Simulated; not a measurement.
# NbPtSe4: a trial structure relaxed

Aim: relax NbPtSe4 from this start, MgInCu4 type (F-43m, No. 216), and see where it ends.


Computed with an electronic-structure code (DFT PBE, scalar-relativistic, plane waves, PAW, unless a step's input says otherwise).

1 further run of the same task is left out (set aside as unsound or not needed).

## Step 1: The starting structure

Symmetry: F-43m, No. 216, cubic system. The conventional cell has a = 8.001 Å, b = 8.001 Å, c = 8.001 Å, α = 90.00°, β = 90.00°, γ = 90.00°. Nb (site symmetry -43m) is surrounded by 12 Se at 3.32 Å and 4 Pt at 3.46 Å. Pt (site symmetry -43m) is surrounded by 12 Se at 3.32 Å and 4 Nb at 3.46 Å. Around Se (site symmetry 3m) lie 6 Se at 2.83 Å and 3 Nb at 3.32 Å and 3 Pt at 3.32 Å.

Coordinates:

```cif
data_structure
_symmetry_space_group_name_H-M 'P 1'
_symmetry_Int_Tables_number 1
_cell_length_a 5.6573
_cell_length_b 5.6573
_cell_length_c 5.6573
_cell_angle_alpha 60.000
_cell_angle_beta 60.000
_cell_angle_gamma 60.000
_cell_volume 128.03
loop_
_atom_site_label
_atom_site_type_symbol
_atom_site_fract_x
_atom_site_fract_y
_atom_site_fract_z
_atom_site_occupancy
Nb1 Nb 0.00000 0.00000 0.00000 1
Pt1 Pt 0.75000 0.75000 0.75000 1
Se1 Se 0.37500 0.87500 0.37500 1
Se2 Se 0.37500 0.37500 0.87500 1
Se3 Se 0.37500 0.37500 0.37500 1
Se4 Se 0.87500 0.37500 0.37500 1
```

## Step 2: Quick check of gap, pressure and forces

input.yaml

```yaml
crystal:
  lattice:
    - [0.0, 4.0003505087, 4.0003505087]
    - [4.0003505087, 0.0, 4.0003505087]
    - [4.0003505087, 4.0003505087, 0.0]
  atoms:
    - { symbol: Nb, position: [0.0, 0.0, 0.0] }
    - { symbol: Pt, position: [0.75, 0.75, 0.75] }
    - { symbol: Se, position: [0.375, 0.875, 0.375] }
    - { symbol: Se, position: [0.375, 0.375, 0.875] }
    - { symbol: Se, position: [0.375, 0.375, 0.375] }
    - { symbol: Se, position: [0.875, 0.375, 0.375] }
basis:
  ecutwfc: 420
kpoints:
  mp_grid: { grid: [4, 4, 4] }
hamiltonian:
  xc: pbe
scf:
  occupations: { method: gaussian, width: 0.1 }
  lower_state_search: "off"
output:
  forces: true
  stress: true
  eigenvalues: true
```

Launch:

```
> dft run input.yaml --threads 1 --pin off --max-ram 2560MiB --backend cpu --events-out ev --progress --plain --runs-dir out
```

Log, cut to the lines that bear on the results:

```text
Warning: RAYON_NUM_THREADS=1 ignored (pool sized by the plan → 1); use --threads N
[...]
Pseudopotentials: kind: paw
Pseudopotential: Nb, paw, valence charge 13, recommended cutoff 420 eV (normal), Nb.paw
Pseudopotential: Pt, paw, valence charge 18, recommended cutoff 420 eV (normal), Pt.paw
Pseudopotential: Se, paw, valence charge 16, recommended cutoff 420 eV (normal), Se.paw
Functional definition: PBE
[...]
Crystal: 6 atoms, lattice volume = 128.034 Å³
Basis set: ecut = 420 eV, 2445 PW (Γ), exchange–correlation on 80×80×80 points (8 copies of the dense FFT grid, shifted against one another)
Bands: 57, of which v1, the nominal top of the filled ones, is band 48 counted from 1 (47 counted from 0)
[...]
SCF converged after 7 iterations
Free energy (F): -38945.578030 eV
[...]
E sigma→0 (E₀):  -38945.557502 eV
Entropy (-TS):   -0.041057 eV (-6.843 meV/atom)
Fermi energy:    12.415337 eV
[...]
--- Forces (eV/Å), atoms counted from 1 ---
  atom   1  Nb    -0.00000000     0.00000000    -0.00000000
  atom   2  Pt     0.00000000    -0.00000000     0.00000000
  atom   3  Se     0.01153103    -0.01153103     0.01153103
  atom   4  Se     0.01153103     0.01153103    -0.01153103
  atom   5  Se    -0.01153103    -0.01153103    -0.01153103
  atom   6  Se    -0.01153103     0.01153103     0.01153103
[...]
--- Stress (GPa, compression-positive) ---
       -6.467629       0.000000       0.000000
       -0.000000      -6.467629      -0.000000
        0.000000      -0.000000      -6.467629
  P = ⅓ Tr σ = -6.4676 GPa (-64.676 kbar)
--- Band table (eV; the first three rows and the last of 8) ---
[...]
```

It took 4.9 s on 1 thread of Arm Neoverse V1, shared host; peak memory 0.37 GiB.

From the probe: pressure -6.5 GPa, largest force 0.02 eV/Å, gap on this mesh none (metal). With stress or forces this large, a rough relaxation on a coarse mesh goes ahead of the careful one.

(Continued in part 2 of 3.)
